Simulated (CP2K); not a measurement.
# SnH3O2 (SMILES [OH][SnH][OH]) at PM3, part 2 of 2

CP2K 2026.2. Earlier steps stand in the parts before.

### Step 3. The singlet anion at the same level

Contents of run.inp:

```
&GLOBAL
  PROJECT_NAME run
  RUN_TYPE ENERGY
  PRINT_LEVEL MEDIUM
&END

&FORCE_EVAL
  METHOD Quickstep
  &DFT
    CHARGE -1
    &QS
      METHOD PM3
      EPS_DEFAULT 1.0E-10
      &SE
        &COULOMB
          CUTOFF [angstrom] 50
          RC_RANGE [angstrom] 0
        &END
        &EXCHANGE
          CUTOFF [angstrom] 50
          RC_RANGE [angstrom] 0
        &END
      &END
    &END
    &POISSON
      PERIODIC NONE
      POISSON_SOLVER ANALYTIC
    &END
    &SCF
      SCF_GUESS ATOMIC
      EPS_SCF 1.0E-07
      MAX_SCF 100
      ADDED_MOS 2
      &DIAGONALIZATION
        ALGORITHM STANDARD
      &END
      &MIXING
        METHOD DIRECT_P_MIXING
        ALPHA 0.4
      &END
    &END
    &PRINT
      &MOMENTS
        PERIODIC F
        REFERENCE COM
        MAX_MOMENT 1
      &END
      &MO ON
        ENERGIES T
        OCCUPATION_NUMBERS T
        NDIGITS 6
        &EACH
          QS_SCF 0
        &END
        ADD_LAST NUMERIC
      &END
      &HIRSHFELD OFF
      &END
    &END
  &END
  &SUBSYS
    &CELL
      ABC 13.3 12.9 12.4
      PERIODIC NONE
    &END
    &COORD
      O      5.620750     5.195250     5.749350
      Sn     7.286050     6.182450     5.343150
      O      8.282950     5.841650     6.999450
      H      5.017050     5.096550     5.009150
      H      6.997650     7.906050     5.358450
      H      8.051750     4.993950     7.390850
    &END
  &END
&END
```

The run is started by

```sh
$ OMP_NUM_THREADS=1 cp2k.psmp run.inp > run.out
```

Log:

```text
CP2K| version string:                                       CP2K version 2026.2
 CP2K| Input file name                                                   run.inp

 GLOBAL| Basis set file name                                           BASIS_SET
 GLOBAL| Potential file name                                           POTENTIAL
 GLOBAL| Coordinate file name                                      __STD_INPUT__
 GLOBAL| Method name                                                        CP2K
 GLOBAL| Project name                                                        run
 GLOBAL| Run type                                                         ENERGY
 GLOBAL| FFT library                                                       FFTW3
 GLOBAL| Diagonalization library                                       ScaLAPACK
 GLOBAL| Global print level                                               MEDIUM
 GLOBAL| Total number of message passing processes                             1
 GLOBAL| Number of threads for this process                                    1
 GLOBAL| CPU model name                                 Intel(R) Xeon(R) 6975P-C

 CELL| Volume [angstrom^3]:                                          2127.468000
 CELL| Vector a [angstrom]:      13.300     0.000     0.000   |a| =    13.300000
 CELL| Vector b [angstrom]:       0.000    12.900     0.000   |b| =    12.900000
 CELL| Vector c [angstrom]:       0.000     0.000    12.400   |c| =    12.400000
 CELL| Angle (b,c), alpha [degree]:                                    90.000000
 CELL| Angle (a,c), beta  [degree]:                                    90.000000
 CELL| Angle (a,b), gamma [degree]:                                    90.000000
 CELL| Numerically orthorhombic:                                             YES
 CELL| Periodicity                                                          NONE

 GENERATE|  Preliminary Number of Bonds generated:                             0
 GENERATE|  Achieved consistency in connectivity generation.

                                   2008 - 2015

 SEMIEMPIRICAL|                             Coulomb Integral cutoff/taper values
 SEMIEMPIRICAL| Cutoff [a.u.]                                             94.486
 SEMIEMPIRICAL| Taper  [a.u.]                                             94.486
 SEMIEMPIRICAL| Range  [a.u.]                                              0.000

 SEMIEMPIRICAL|                            Exchange Integral cutoff/taper values
 SEMIEMPIRICAL| Cutoff [a.u.]                                             94.486
 SEMIEMPIRICAL| Taper  [a.u.]                                             94.486
 SEMIEMPIRICAL| Range  [a.u.]                                              0.000

 ATOMIC KIND INFORMATION

  1. Atomic kind: O                                     Number of atoms:       2

     Orbital Basis Set                                             Oxygen_STO-6G

       Number of orbital shell sets:                                           2
       Number of orbital shells:                                               2
       Number of primitive Cartesian functions:                               12
       Number of Cartesian basis functions:                                    4
       Number of spherical basis functions:                                    4
       Norm type:                                                              2

     AE Potential information for                                         Oxygen
       Gaussian exponent of the core charge distribution:               3.753049
       Electronic configuration (s p d ...):                       2   4   0   0

  2. Atomic kind: Sn                                    Number of atoms:       1

     Orbital Basis Set                                                Tin_STO-6G

       Number of orbital shell sets:                                           2
       Number of orbital shells:                                               2
       Number of primitive Cartesian functions:                               12
       Number of Cartesian basis functions:                                    4
       Number of spherical basis functions:                                    4
       Norm type:                                                              2

     AE Potential information for                                            Tin
       Gaussian exponent of the core charge distribution:               1.005986
       Electronic configuration (s p d ...):                       2   2   0   0

  3. Atomic kind: H                                     Number of atoms:       3

     Orbital Basis Set                                           Hydrogen_STO-6G

       Number of orbital shell sets:                                           1
       Number of orbital shells:                                               1
       Number of primitive Cartesian functions:                                6
       Number of Cartesian basis functions:                                    1
       Number of spherical basis functions:                                    1
       Norm type:                                                              2

     AE Potential information for                                       Hydrogen
       Gaussian exponent of the core charge distribution:              12.500000
       Electronic configuration (s p d ...):                       1   0   0   0

 MOLECULE KIND INFORMATION

 All atoms are their own molecule, skipping detailed information

 TOTAL NUMBERS AND MAXIMUM NUMBERS

  Total number of            - Atomic kinds:                                   3
                             - Atoms:                                          6
                             - Shell sets:                                     9
                             - Shells:                                         9
                             - Primitive Cartesian functions:                 54
                             - Cartesian basis functions:                     15
                             - Spherical basis functions:                     15

  Maximum angular momentum of the orbital basis functions:                     1

 MODULE QUICKSTEP: ATOMIC COORDINATES IN ANGSTROM

   Atom Kind Element         X             Y             Z       Z(eff)     Mass
      1    1 O     8      5.620750      5.195250      5.749350   6.0000  15.9994
      2    2 Sn   50      7.286050      6.182450      5.343150   4.0000 118.7100
      3    1 O     8      8.282950      5.841650      6.999450   6.0000  15.9994
      4    3 H     1      5.017050      5.096550      5.009150   1.0000   1.0079
      5    3 H     1      6.997650      7.906050      5.358450   1.0000   1.0079
      6    3 H     1      8.051750      4.993950      7.390850   1.0000   1.0079

 SCF PARAMETERS         Density guess:                                    ATOMIC
                        --------------------------------------------------------
                        max_scf:                                             100
                        max_scf_history:                                       0
                        max_diis:                                              4
                        --------------------------------------------------------
                        eps_scf:                                        1.00E-07
                        eps_scf_history:                                0.00E+00
                        eps_diis:                                       1.00E-01
                        eps_eigval:                                     1.00E-05
                        --------------------------------------------------------
                        level_shift [a.u.]:                             0.000000
                        added MOs                                         2    0
                        --------------------------------------------------------
                        Mixing method:                           DIRECT_P_MIXING
                        --------------------------------------------------------
                        No outer SCF

 PW_GRID| Information for grid number                                          1
 PW_GRID| Cutoff [a.u.]                                                      1.0
 PW_GRID| spherical cutoff:                                                   NO
 PW_GRID|   Bounds   1             -6       5                Points:          12
 PW_GRID|   Bounds   2             -6       5                Points:          12
 PW_GRID|   Bounds   3             -6       5                Points:          12
 PW_GRID| Volume element (a.u.^3)   8.308         Volume (a.u.^3)     14356.8659
 PW_GRID| Grid span                                                    FULLSPACE

 POISSON| Solver                                                        ANALYTIC
 POISSON| Periodicity                                                       NONE

 Extrapolation method: initial_guess

 Number of electrons:                                                         20
 Number of occupied orbitals:                                                 10
 Number of molecular orbitals:                                                12

 Number of orbital functions:                                                 15
 Number of independent orbital functions:                                     15

 SCF WAVEFUNCTION OPTIMIZATION

  Step     Update method      Time    Convergence         Total energy    Change
  ------------------------------------------------------------------------------
     1 P_Mix/Diag. 0.40E+00    0.0     0.84526168       -23.0483574805 -2.30E+01
     2 P_Mix/Diag. 0.40E+00    0.0     0.50631399       -24.1400622432 -1.09E+00
     3 P_Mix/Diag. 0.40E+00    0.0     0.30256472       -24.9374614054 -7.97E-01
     4 P_Mix/Diag. 0.40E+00    0.0     0.18710418       -25.4701834924 -5.33E-01
     5 P_Mix/Diag. 0.40E+00    0.0     0.11860029       -25.8107200272 -3.41E-01
     6 P_Mix/Diag. 0.40E+00    0.0     0.07548809       -26.0232553921 -2.13E-01
     7 DIIS/Diag.  0.84E-02    0.0     0.06336800       -26.1541038858 -1.31E-01
     8 DIIS/Diag.  0.95E-03    0.0     0.00951541       -26.3570337340 -2.03E-01
     9 DIIS/Diag.  0.42E-02    0.0     0.01170357       -26.3569526248  8.11E-05
    10 DIIS/Diag.  0.62E-02    0.0     0.01058516       -26.3569189046  3.37E-05
    11 DIIS/Diag.  0.16E-02    0.0     0.00348766       -26.3570521459 -1.33E-04
    12 DIIS/Diag.  0.18E-03    0.0     0.00071769       -26.3570612548 -9.11E-06
    13 DIIS/Diag.  0.97E-04    0.0     0.00081220       -26.3570615711 -3.16E-07
    14 DIIS/Diag.  0.54E-04    0.0     0.00057481       -26.3570617601 -1.89E-07
    15 DIIS/Diag.  0.23E-04    0.0     0.00032512       -26.3570618336 -7.34E-08
    16 DIIS/Diag.  0.42E-05    0.0     0.00003934       -26.3570618501 -1.65E-08
    17 DIIS/Diag.  0.24E-05    0.0     0.00001745       -26.3570618508 -6.53E-10
    18 DIIS/Diag.  0.88E-06    0.0     0.00000251       -26.3570618509 -1.22E-10
    19 DIIS/Diag.  0.32E-06    0.0     0.00000080       -26.3570618509 -7.13E-12
    20 DIIS/Diag.  0.20E-06    0.0     0.00000081       -26.3570618509 -9.66E-13
    21 DIIS/Diag.  0.85E-07    0.0     0.00000029       -26.3570618509 -5.01E-13
    22 DIIS/Diag.  0.88E-07    0.0     0.00000031       -26.3570618509 -7.11E-15
    23 DIIS/Diag.  0.10E-06    0.0     0.00000023       -26.3570618509  6.39E-14
    24 DIIS/Diag.  0.74E-07    0.0     0.00000014       -26.3570618509 -9.24E-14
    25 DIIS/Diag.  0.59E-07    0.0     0.00000003       -26.3570618509 -2.84E-14

  *** SCF run converged in    25 steps ***

  Core-core repulsion energy [eV]:                            801.01415774271936
  Core Hamiltonian energy [eV]:                             -1207.93668628962723
  Two-electron integral energy [eV]:                         -620.57919761727101
  Electronic energy [eV]:                                   -1518.22628509826291

  Total energy [eV]:                                         -717.21212735554354

  Atomic reference energy [eV]:                               711.86655717777285
  Heat of formation [kcal/mol]:                              -123.27178654005442

 MO| EIGENVALUES AND OCCUPATION NUMBERS
 MO|
 MO|  Index      Eigenvalue [a.u.]        Eigenvalue [eV]             Occupation
 MO|      1              -1.093544             -29.756844               2.000000
 MO|      2              -1.085945             -29.550070               2.000000
 MO|      3              -0.411496             -11.197376               2.000000
 MO|      4              -0.396713             -10.795100               2.000000
 MO|      5              -0.326812              -8.893011               2.000000
 MO|      6              -0.281077              -7.648485               2.000000
 MO|      7              -0.248628              -6.765511               2.000000
 MO|      8              -0.238051              -6.477696               2.000000
 MO|      9              -0.214024              -5.823891               2.000000
 MO|     10              -0.084752              -2.306217               2.000000
 MO|     11               0.228411               6.215386               0.000000
 MO|     12               0.242494               6.598584               0.000000
 MO| Sum:                                                              20.000000
 MO| E(Fermi):           -0.084752 a.u.         -2.306217 eV
 MO| Band gap:            0.313163 a.u.          8.521603 eV

 POPULATION ANALYSIS

  # Atom   Element   Kind        Atomic population                    Net charge
       1      O         1                 6.644298                     -0.644298
       3      O         1                 6.608209                     -0.608209
       2      Sn        2                 3.787667                      0.212333
       4      H         3                 0.839317                      0.160683
       5      H         3                 1.280510                     -0.280510
       6      H         3                 0.839999                      0.160001
 # Total charge                          20.000000                     -1.000000

 SE_DIPOLE| Dipole type                                             non-periodic
 SE_DIPOLE| Moment [a.u.]           0.46627159       0.10100887       0.23307083
 SE_DIPOLE| Moment [Debye]          1.18514404       0.25673891       0.59240691
 SE_DIPOLE| Derivative [a.u.]       0.00000000       0.00000000       0.00000000

 ENERGY| Total FORCE_EVAL ( QS ) energy [hartree]            -26.357061850889249

 MEMORY| Estimated peak process memory [MiB]                                 203

 -------------------------------------------------------------------------------
 ----                             MULTIGRID INFO                            ----
 -------------------------------------------------------------------------------
 total grid count     :           930              cutoff [a.u.]            1.00

 -------------------------------------------------------------------------------
 -                                                                             -
 -                                T I M I N G                                  -
 -                                                                             -
 -------------------------------------------------------------------------------
 SUBROUTINE                       CALLS  ASD         SELF TIME        TOTAL TIME
                                MAXIMUM       AVERAGE  MAXIMUM  AVERAGE  MAXIMUM
 CP2K                                 1  1.0    0.005    0.005    0.056    0.056
 qs_energies                          1  2.0    0.000    0.000    0.046    0.046
 scf_env_do_scf                       1  3.0    0.000    0.000    0.044    0.044
 scf_env_do_scf_inner_loop           25  4.0    0.001    0.001    0.044    0.044
 qs_scf_new_mos                      25  5.0    0.000    0.000    0.033    0.033
 calculate_dm_sparse                 25  6.0    0.000    0.000    0.020    0.020
 cp_dbcsr_plus_fm_fm_t               25  7.0    0.000    0.000    0.019    0.019
 dbcsr_multiply_generic              25  8.0    0.001    0.001    0.014    0.014
 make_m2s                            50  9.0    0.001    0.001    0.008    0.008
 qs_ks_update_qs_env                 25  5.0    0.000    0.000    0.007    0.007
 rebuild_ks_matrix                   25  6.0    0.000    0.000    0.007    0.007
 build_se_fock_matrix                25  7.0    0.000    0.000    0.007    0.007
 dbcsr_complete_redistribute         75  8.3    0.002    0.002    0.006    0.006
 build_fock_matrix_coulomb           25  8.0    0.001    0.001    0.005    0.005
 copy_dbcsr_to_fm                    25  6.0    0.000    0.000    0.005    0.005
 -------------------------------------------------------------------------------

 -------------------------------------------------------------------------------
```

Run time: 0.93 s. Hardware: 1 thread of Intel Xeon 6975P-C (Granite Rapids), shared host; peak memory 0.2 GiB.

### Step 4. Results

This closing draws on all 2 parts.

At PM3:

```
                                          quantity            value
                      doublet SnH3O2: total energy     -26.27777 Eh
                     doublet SnH3O2: dipole moment           3.09 D
doublet SnH3O2: HOMO energy (highest over α and β)         -9.29 eV
 doublet SnH3O2: LUMO energy (lowest over α and β)         -2.03 eV
                 doublet SnH3O2: heat of formation   -73.5 kcal/mol
                       singlet anion: total energy     -26.35706 Eh
                        singlet anion: HOMO energy         -2.31 eV
                        singlet anion: LUMO energy          6.22 eV
                      singlet anion: HOMO–LUMO gap          8.52 eV
                  singlet anion: heat of formation  -123.3 kcal/mol
 vertical electron affinity (to the singlet anion)         2.158 eV
```

**Reading.** At fixed nuclei the extra electron is bound by 2.16 eV (208 kJ/mol). A minimal valence basis can't be trusted even for the sign of an electron affinity.
